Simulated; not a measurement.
# ClFH6O2Si3: molecular dynamics

Purpose: to follow the molecule's vibrations and see whether its bonds hold. The start is relaxed first. Runs: 40 steps of 2.5 fs at constant energy, with velocities drawn for 2000 K; 250 steps of 0.5 fs under a Langevin thermostat at 500 K. SMILES of the start: F[Si](Cl)(O[SiH3])O[SiH3].

Program: an electronic-structure code. Level of theory: RKS B3LYP-D4/6-31G. These are calculated values, not measurements.

### 1 Starting point

Bond lengths: Si1–Cl2 2.130 Å, Si1–O3 1.680 Å, O3–Si4 1.680 Å, Si4–H5 1.460 Å, Si4–H6 1.460 Å, Si4–H7 1.460 Å, Si1–O8 1.679 Å, O8–Si9 1.680 Å, Si9–H10 1.460 Å, Si9–H11 1.460 Å, Si9–H12 1.460 Å, Si1–F13 1.589 Å. Angles (14 of 20 angles, heavy atoms first): Cl2–Si1–O3 109.4°, Cl2–Si1–O8 109.5°, Cl2–Si1–F13 109.5°, O3–Si1–O8 109.5°, O3–Si1–F13 109.5°, O8–Si1–F13 109.5°, Si1–O3–Si4 125.0°, Si1–O8–Si9 125.0°, O3–Si4–H5 109.5°, O3–Si4–H6 109.5°, O3–Si4–H7 109.5°, O8–Si9–H10 109.5°, O8–Si9–H11 109.5°, O8–Si9–H12 109.5°.

Structure file:

```xyz
13

Si    0.0000    0.0000    0.0000
Cl    0.0000    0.0000    2.1300
O     1.5842    0.0000   -0.5594
Si    2.4906   -1.3762   -0.8866
H     1.6598   -2.3521   -1.5857
H     3.6318   -1.0202   -1.7249
H     2.9691   -1.9538    0.3660
O    -0.7913    1.3709   -0.5594
Si   -2.4002    1.4263   -1.0396
H    -3.2124    0.6421   -0.1138
H    -2.8620    2.8114   -1.0378
H    -2.5267    0.8736   -2.3850
F    -0.7489   -1.2974   -0.5295
```

### 2 Relaxing the start

input.yaml reads:

```yaml
crystal:
  periodic: [false, false, false]
  atoms:
    - { symbol: Si, position_ang: [0.0, 0.0, 0.0] }
    - { symbol: Cl, position_ang: [0.0, 0.0, 2.13] }
    - { symbol: O, position_ang: [1.5842, 0.0, -0.5594] }
    - { symbol: Si, position_ang: [2.4906, -1.3762, -0.8866] }
    - { symbol: H, position_ang: [1.6598, -2.3521, -1.5857] }
    - { symbol: H, position_ang: [3.6318, -1.0202, -1.7249] }
    - { symbol: H, position_ang: [2.9691, -1.9538, 0.366] }
    - { symbol: O, position_ang: [-0.7913, 1.3709, -0.5594] }
    - { symbol: Si, position_ang: [-2.4002, 1.4263, -1.0396] }
    - { symbol: H, position_ang: [-3.2124, 0.6421, -0.1138] }
    - { symbol: H, position_ang: [-2.862, 2.8114, -1.0378] }
    - { symbol: H, position_ang: [-2.5267, 0.8736, -2.385] }
    - { symbol: F, position_ang: [-0.7489, -1.2974, -0.5295] }
basis:
  gaussian: { orbitals: "6-31G" }
hamiltonian:
  xc: b3lyp
  dispersion: d4
relax:
  f_tol: 0.02
  max_steps: 40
```

Launch:

```sh
dft run input.yaml --threads 2 --pin off --max-ram 3072MiB --backend cpu --events-out ev --progress --plain --runs-dir out
```

The log of the run, cut to the lines that bear on the results:

```text
Warning: RAYON_NUM_THREADS=2 ignored (pool sized by the plan → 2); use --threads N
[...]
Functional definition: B3LYP
[...]
1073 factors; integrals over basis functions are off by at most 1.6e-4 eV
[...]
mean field -43064.24421412 eV, -1582.5817848759 hartree, gradient 1.0e-5 eV, S^2 0.000000; 0 other end points of the search recorded, 0 dependent functions left out
[...]
reference -43064.24454909 eV, -1582.5817971858 hartree; 45, 45 occupied and 46, 46 virtual orbitals, 1073 factors
relax step   1: F+E_penalty+E_count = -43064.87689122 eV  Δ(F+E_penalty+E_count) = +0.000e0 eV  max|allowed force component| = 4.122e0 eV/Å  Δτ_max = 0.0000 Å  (28 SCF iters, accepted)
[...]
relax step   3: F+E_penalty+E_count = -43065.55345355 eV  Δ(F+E_penalty+E_count) = -2.007e-1 eV  max|allowed force component| = 4.313e-1 eV/Å  Δτ_max = 0.1953 Å  (30 SCF iters, accepted)
[...]
relax step   5: F+E_penalty+E_count = -43065.67271330 eV  Δ(F+E_penalty+E_count) = -7.782e-2 eV  max|allowed force component| = 1.947e-1 eV/Å  Δτ_max = 0.1998 Å  (29 SCF iters, accepted)
[...]
relax step   7: F+E_penalty+E_count = -43065.74271530 eV  Δ(F+E_penalty+E_count) = -2.250e-2 eV  max|allowed force component| = 1.962e-1 eV/Å  Δτ_max = 0.1917 Å  (28 SCF iters, accepted)
[...]
relax step   9: F+E_penalty+E_count = -43065.76014129 eV  Δ(F+E_penalty+E_count) = -1.743e-2 eV  max|allowed force component| = 6.719e-2 eV/Å  Δτ_max = 0.0975 Å  (30 SCF iters, accepted)
[...]
relax step  10: F+E_penalty+E_count = -43065.76813355 eV  Δ(F+E_penalty+E_count) = -7.992e-3 eV  max|allowed force component| = 1.930e-1 eV/Å  Δτ_max = 0.0975 Å  (29 SCF iters, accepted)
[...]
1073 factors; integrals over basis functions are off by at most 1.7e-4 eV
mean field -43065.17196389 eV, -1582.6158790511 hartree, gradient 9.6e-6 eV, S^2 0.000000; 0 other end points of the search recorded, 0 dependent functions left out
[...]
reference -43065.17231638 eV, -1582.6158920047 hartree; 45, 45 occupied and 46, 46 virtual orbitals, 1073 factors
```

### 3 The log goes on: start relaxed

The log, continued:

```text
relax step  11: F+E_penalty+E_count = -43065.77648354 eV  Δ(F+E_penalty+E_count) = -8.350e-3 eV  max|allowed force component| = 1.191e-1 eV/Å  Δτ_max = 0.1460 Å  (30 SCF iters, accepted)
these checks for a lower state are left out or cut short: starts, cluster_reference, orbital_swaps, neighbouring_geometries, increment
1073 factors; integrals over basis functions are off by at most 1.7e-4 eV
mean field -43065.17179313 eV, -1582.6158727758 hartree, gradient 9.5e-6 eV, S^2 0.000000; 0 other end points of the search recorded, 0 dependent functions left out
the calculation of the forces begins
reference -43065.17214609 eV, -1582.6158857465 hartree; 45, 45 occupied and 46, 46 virtual orbitals, 1073 factors
relax step  12: F+E_penalty+E_count = -43065.77607927 eV  Δ(F+E_penalty+E_count) = +4.043e-4 eV  max|allowed force component| = 1.567e-1 eV/Å  Δτ_max = 0.0906 Å  (31 SCF iters, rejected (line search))
these checks for a lower state are left out or cut short: starts, cluster_reference, orbital_swaps, neighbouring_geometries, increment
1073 factors; integrals over basis functions are off by at most 1.7e-4 eV
mean field evaluation 96: about -43065.0978 eV, gradient 5.4e-3 eV
mean field -43065.17002241 eV, -1582.6158077029 hartree, gradient 9.8e-6 eV, S^2 0.000000; 0 other end points of the search recorded, 0 dependent functions left out
the calculation of the forces begins
reference -43065.17037436 eV, -1582.6158206368 hartree; 45, 45 occupied and 46, 46 virtual orbitals, 1073 factors
relax step  13: F+E_penalty+E_count = -43065.77611484 eV  Δ(F+E_penalty+E_count) = +3.687e-4 eV  max|allowed force component| = 2.837e-1 eV/Å  Δτ_max = 0.0442 Å  (32 SCF iters, rejected (line search))
these checks for a lower state are left out or cut short: starts, cluster_reference, orbital_swaps, neighbouring_geometries, increment
1073 factors; integrals over basis functions are off by at most 1.7e-4 eV
mean field -43065.17420271 eV, -1582.6159613263 hartree, gradient 3.2e-5 eV, S^2 0.000000; 0 other end points of the search recorded, 0 dependent functions left out
the calculation of the forces begins
reference -43065.17455518 eV, -1582.6159742790 hartree; 45, 45 occupied and 46, 46 virtual orbitals, 1073 factors
relax step  14: F+E_penalty+E_count = -43065.77887513 eV  Δ(F+E_penalty+E_count) = -2.392e-3 eV  max|allowed force component| = 5.506e-2 eV/Å  Δτ_max = 0.0221 Å  (24 SCF iters, accepted)
these checks for a lower state are left out or cut short: starts, cluster_reference, orbital_swaps, neighbouring_geometries, increment
1073 factors; integrals over basis functions are off by at most 1.7e-4 eV
mean field -43065.17602334 eV, -1582.6160282331 hartree, gradient 9.7e-6 eV, S^2 0.000000; 0 other end points of the search recorded, 0 dependent functions left out
the calculation of the forces begins
reference -43065.17637582 eV, -1582.6160411866 hartree; 45, 45 occupied and 46, 46 virtual orbitals, 1073 factors
relax step  15: F+E_penalty+E_count = -43065.78092391 eV  Δ(F+E_penalty+E_count) = -2.049e-3 eV  max|allowed force component| = 2.443e-2 eV/Å  Δτ_max = 0.0468 Å  (32 SCF iters, accepted)
these checks for a lower state are left out or cut short: starts, cluster_reference, orbital_swaps, neighbouring_geometries, increment
1073 factors; integrals over basis functions are off by at most 1.7e-4 eV
mean field -43065.17707292 eV, -1582.6160668043 hartree, gradient 9.5e-6 eV, S^2 0.000000; 0 other end points of the search recorded, 0 dependent functions left out
the calculation of the forces begins
reference -43065.17742519 eV, -1582.6160797501 hartree; 45, 45 occupied and 46, 46 virtual orbitals, 1073 factors
relax step  16: F+E_penalty+E_count = -43065.78218560 eV  Δ(F+E_penalty+E_count) = -1.262e-3 eV  max|allowed force component| = 3.898e-2 eV/Å  Δτ_max = 0.0945 Å  (30 SCF iters, accepted)
these checks for a lower state are left out or cut short: starts, cluster_reference, orbital_swaps, neighbouring_geometries, increment
1073 factors; integrals over basis functions are off by at most 1.7e-4 eV
mean field evaluation 128: about -43065.1772 eV, gradient 9.6e-6 eV
mean field -43065.17721392 eV, -1582.6160719859 hartree, gradient 9.6e-6 eV, S^2 0.000000; 0 other end points of the search recorded, 0 dependent functions left out
the calculation of the forces begins
reference -43065.17756590 eV, -1582.6160849210 hartree; 45, 45 occupied and 46, 46 virtual orbitals, 1073 factors
relax step  17: F+E_penalty+E_count = -43065.78229495 eV  Δ(F+E_penalty+E_count) = -1.093e-4 eV  max|allowed force component| = 4.554e-2 eV/Å  Δτ_max = 0.0562 Å  (32 SCF iters, accepted)
these checks for a lower state are left out or cut short: starts, cluster_reference, orbital_swaps, neighbouring_geometries, increment
1073 factors; integrals over basis functions are off by at most 1.7e-4 eV
mean field -43065.17759469 eV, -1582.6160859791 hartree, gradient 1.9e-5 eV, S^2 0.000000; 0 other end points of the search recorded, 0 dependent functions left out
the calculation of the forces begins
reference -43065.17794682 eV, -1582.6160989197 hartree; 45, 45 occupied and 46, 46 virtual orbitals, 1073 factors
relax step  18: F+E_penalty+E_count = -43065.78259212 eV  Δ(F+E_penalty+E_count) = -2.972e-4 eV  max|allowed force component| = 1.943e-2 eV/Å  Δτ_max = 0.0208 Å  (25 SCF iters, accepted)
1073 factors; integrals over basis functions are off by at most 1.7e-4 eV
mean field -43065.17759469 eV, -1582.6160859791 hartree, gradient 1.9e-5 eV, S^2 0.000000; 1 other end points of the search recorded, 0 dependent functions left out
the calculation of the forces begins
reference -43065.17794682 eV, -1582.6160989197 hartree; 45, 45 occupied and 46, 46 virtual orbitals, 1073 factors
Total energy: -43065.78294425 eV, -1582.6383321652 hartree
Atom 0 at    -0.321212    -0.546894     0.315581 Å, force    -0.005421    -0.012396    -0.003960 eV/Å
Atom 1 at     0.142702     0.325137     2.235542 Å, force    -0.003026     0.003863     0.002351 eV/Å
Atom 2 at     1.076745    -0.894116    -0.461055 Å, force     0.019431     0.005340    -0.000691 eV/Å
Atom 3 at     2.626678    -1.295417    -1.050586 Å, force    -0.005961     0.008850     0.005981 eV/Å
Atom 4 at     2.485636    -2.435535    -2.011117 Å, force     0.000487    -0.001842    -0.000196 eV/Å
Atom 5 at     3.187732    -0.092563    -1.746683 Å, force    -0.003086    -0.007041     0.002458 eV/Å
Atom 6 at     3.501131    -1.685758     0.102780 Å, force    -0.007957     0.002129    -0.010598 eV/Å
Atom 7 at    -1.304841     0.466781    -0.509401 Å, force     0.003486     0.010485     0.002324 eV/Å
Atom 8 at    -2.389198     1.580937    -1.210274 Å, force    -0.006871    -0.009519     0.013518 eV/Å
Atom 9 at    -3.712636     1.472501    -0.514837 Å, force     0.014235     0.000884    -0.011717 eV/Å
Atom 10 at    -1.824647     2.959280    -1.045421 Å, force    -0.001267    -0.002307    -0.003650 eV/Å
Atom 11 at    -2.530297     1.245004    -2.663293 Å, force    -0.000820     0.002880     0.002718 eV/Å
Atom 12 at    -1.143793    -1.974757     0.633065 Å, force    -0.003231    -0.001326     0.001463 eV/Å
Dipole moment:     0.181257     0.280459    -0.685008 e Å
```

It took 1.7 min on 2 threads of Intel Xeon Platinum 8259CL at 2.50GHz (Skylake/Cascade Lake), shared host; peak memory 0.28 GiB.

The steps of the relaxation:

```tsv
step	energy from step 1 (eV)	largest force component (eV/Å)
1	0.0000	4.1221
2	-0.4758	2.2126
3	-0.6766	0.4313
4	-0.7180	0.5190
5	-0.7958	0.1947
6	-0.8433	0.0684
7	-0.8658	0.1962
8x	-0.8592	0.4861
9	-0.8832	0.0672
10	-0.8912	0.1930
11	-0.8996	0.1191
12x	-0.8992	0.1567
13x	-0.8992	0.2837
14	-0.9020	0.0551
15	-0.9040	0.0244
16	-0.9053	0.0390
17	-0.9054	0.0455
18	-0.9057	0.0194
```

Step 1 is the start. 3 steps were tried and not accepted (marked x).

After: Bond lengths: Si1–Cl2 2.159 Å, Si1–O3 1.636 Å, O3–Si4 1.706 Å, Si4–H5 1.497 Å, Si4–H6 1.499 Å, Si4–H7 1.499 Å, Si1–O8 1.636 Å, O8–Si9 1.705 Å, Si9–H10 1.499 Å, Si9–H11 1.499 Å, Si9–H12 1.498 Å, Si1–F13 1.678 Å. Angles (14 of 20 angles, heavy atoms first): Cl2–Si1–O3 108.9°, Cl2–Si1–O8 109.1°, Cl2–Si1–F13 106.3°, O3–Si1–O8 113.9°, O3–Si1–F13 109.1°, O8–Si1–F13 109.1°, Si1–O3–Si4 171.9°, Si1–O8–Si9 174.0°, O3–Si4–H5 108.4°, O3–Si4–H6 108.2°, O3–Si4–H7 109.0°, O8–Si9–H10 108.9°, O8–Si9–H11 108.4°, O8–Si9–H12 108.2°.

### 4 Run 1

40 steps of 2.5 fs at constant energy, with velocities drawn for 2000 K, from the relaxed start.

input.yaml reads:

```yaml
crystal:
  periodic: [false, false, false]
  atoms:
    - { symbol: Si, position_ang: [-0.321212, -0.546894, 0.315581] }
    - { symbol: Cl, position_ang: [0.142702, 0.325137, 2.235542] }
    - { symbol: O, position_ang: [1.076745, -0.894116, -0.461055] }
    - { symbol: Si, position_ang: [2.626678, -1.295417, -1.050586] }
    - { symbol: H, position_ang: [2.485636, -2.435535, -2.011117] }
    - { symbol: H, position_ang: [3.187732, -0.092563, -1.746683] }
    - { symbol: H, position_ang: [3.501131, -1.685758, 0.10278] }
    - { symbol: O, position_ang: [-1.304841, 0.466781, -0.509401] }
    - { symbol: Si, position_ang: [-2.389198, 1.580937, -1.210274] }
    - { symbol: H, position_ang: [-3.712636, 1.472501, -0.514837] }
    - { symbol: H, position_ang: [-1.824647, 2.95928, -1.045421] }
    - { symbol: H, position_ang: [-2.530297, 1.245004, -2.663293] }
    - { symbol: F, position_ang: [-1.143793, -1.974757, 0.633065] }
basis:
  gaussian: { orbitals: "6-31G" }
hamiltonian:
  xc: b3lyp
  dispersion: d4
md:
  timestep: 2.5
  n_steps: 40
  ensemble: nve
  temperature: 2000.0
  initial_velocities: maxwell_boltzmann
  seed: 626946
```

Launch:

```sh
dft run input.yaml --threads 2 --pin off --max-ram 3072MiB --backend cpu --events-out ev --progress --plain --runs-dir out
```

The log of the run, cut to the lines that bear on the results:

```text
Warning: RAYON_NUM_THREADS=2 ignored (pool sized by the plan → 2); use --threads N
[...]
Functional definition: B3LYP
[...]
1066 factors; integrals over basis functions are off by at most 1.7e-4 eV
[...]
mean field -43065.17757760 eV, -1582.6160853511 hartree, gradient 1.8e-5 eV, S^2 0.000000; 0 other end points of the search recorded, 0 dependent functions left out
[...]
reference -43065.17793044 eV, -1582.6160983177 hartree; 45, 45 occupied and 46, 46 virtual orbitals, 1066 factors
md step     0: t =     0.00 fs  T =  2000.0 K  F+E_penalty+E_count = -43065.78257505 eV  E_kin = 2.843720 eV  conserved = -43062.93885507 eV  (27 SCF iters)
[...]
md step    10: t =    25.00 fs  T =  1183.7 K  F+E_penalty+E_count = -43064.52631764 eV  E_kin = 1.683126 eV  conserved = -43062.84319213 eV  (31 SCF iters, 9 dispersion substeps)
[...]
Atom 3 at     2.277909    -0.975263    -1.555967 Å, force     2.668121    -0.893476     2.793483 eV/Å
Atom 4 at     1.466711    -0.312882    -2.439490 Å, force    -1.893517     1.133028    -1.849060 eV/Å
Atom 5 at     3.486829     0.101839    -1.272699 Å, force    -1.084285    -1.569788    -0.215441 eV/Å
Atom 6 at     2.571623    -2.444438    -1.991621 Å, force     0.097608     1.051406     0.298774 eV/Å
Atom 7 at    -0.505596     0.385158    -0.700543 Å, force     2.315733    -1.250057    -0.353990 eV/Å
Atom 8 at    -1.906263     1.198759    -0.884867 Å, force    -3.972303     2.652733     0.446721 eV/Å
Atom 9 at    -1.696028     2.300236    -1.927024 Å, force    -0.083906    -0.439169     0.346856 eV/Å
Atom 10 at    -3.164660     0.336009    -1.211463 Å, force     0.891702     0.391957    -0.068138 eV/Å
Atom 11 at    -2.246162     1.824113     0.577201 Å, force     0.246330    -0.395739    -1.598317 eV/Å
Atom 12 at    -1.615524    -1.607637     0.393227 Å, force     2.292190    -0.013717     0.342586 eV/Å
Dipole moment:     0.529504    -0.093224    -0.732920 e Å
```

Run time: 3.4 min. Hardware: 2 threads of Intel Xeon Platinum 8259CL at 2.50GHz (Skylake/Cascade Lake), shared host; peak memory 0.27 GiB.

### 5 Frames and traces

The trajectory, every 2 steps (energies from step 0):

```tsv
time (fs)	T (K)	potential energy change (meV/atom)	total energy change (meV/atom)
0.0	2000	0.0	0.00
5.0	1564	54.0	6.35
10.0	1306	83.3	7.38
15.0	1599	45.6	1.81
20.0	1452	65.3	5.41
25.0	1184	96.6	7.36
30.0	1282	81.0	2.49
35.0	1208	92.0	5.36
40.0	1087	107.5	7.65
45.0	1307	77.8	2.10
50.0	1207	92.1	5.37
55.0	1140	103.1	8.98
60.0	1423	65.2	2.10
65.0	1295	81.1	4.01
70.0	1006	118.5	9.73
75.0	1172	92.7	2.18
80.0	955	118.0	3.73
85.0	570	167.8	11.34
90.0	741	141.2	3.55
95.0	844	129.3	2.80
100.0	718	151.5	11.35
```

time (fs), T (K) and a bar:
```
      0.0       2000 ##############################
      5.0       1564 #####################
      7.5       1496 ###################
     12.5       1372 ################
     17.5       1445 ##################
     22.5       1425 #################
     25.0       1184 ############
     30.0       1282 ##############
     35.0       1208 #############
     40.0       1087 ##########
     42.5       1122 ###########
     47.5       1118 ###########
     52.5       1295 ###############
     57.5       1274 ##############
     60.0       1423 #################
     65.0       1295 ###############
     70.0       1006 ########
     75.0       1172 ############
     77.5        911 ######
     82.5        835 #####
     87.5        719 ##
     92.5        621 
     95.0        844 #####
    100.0        718 ##
```

[end of part 1 of 2]
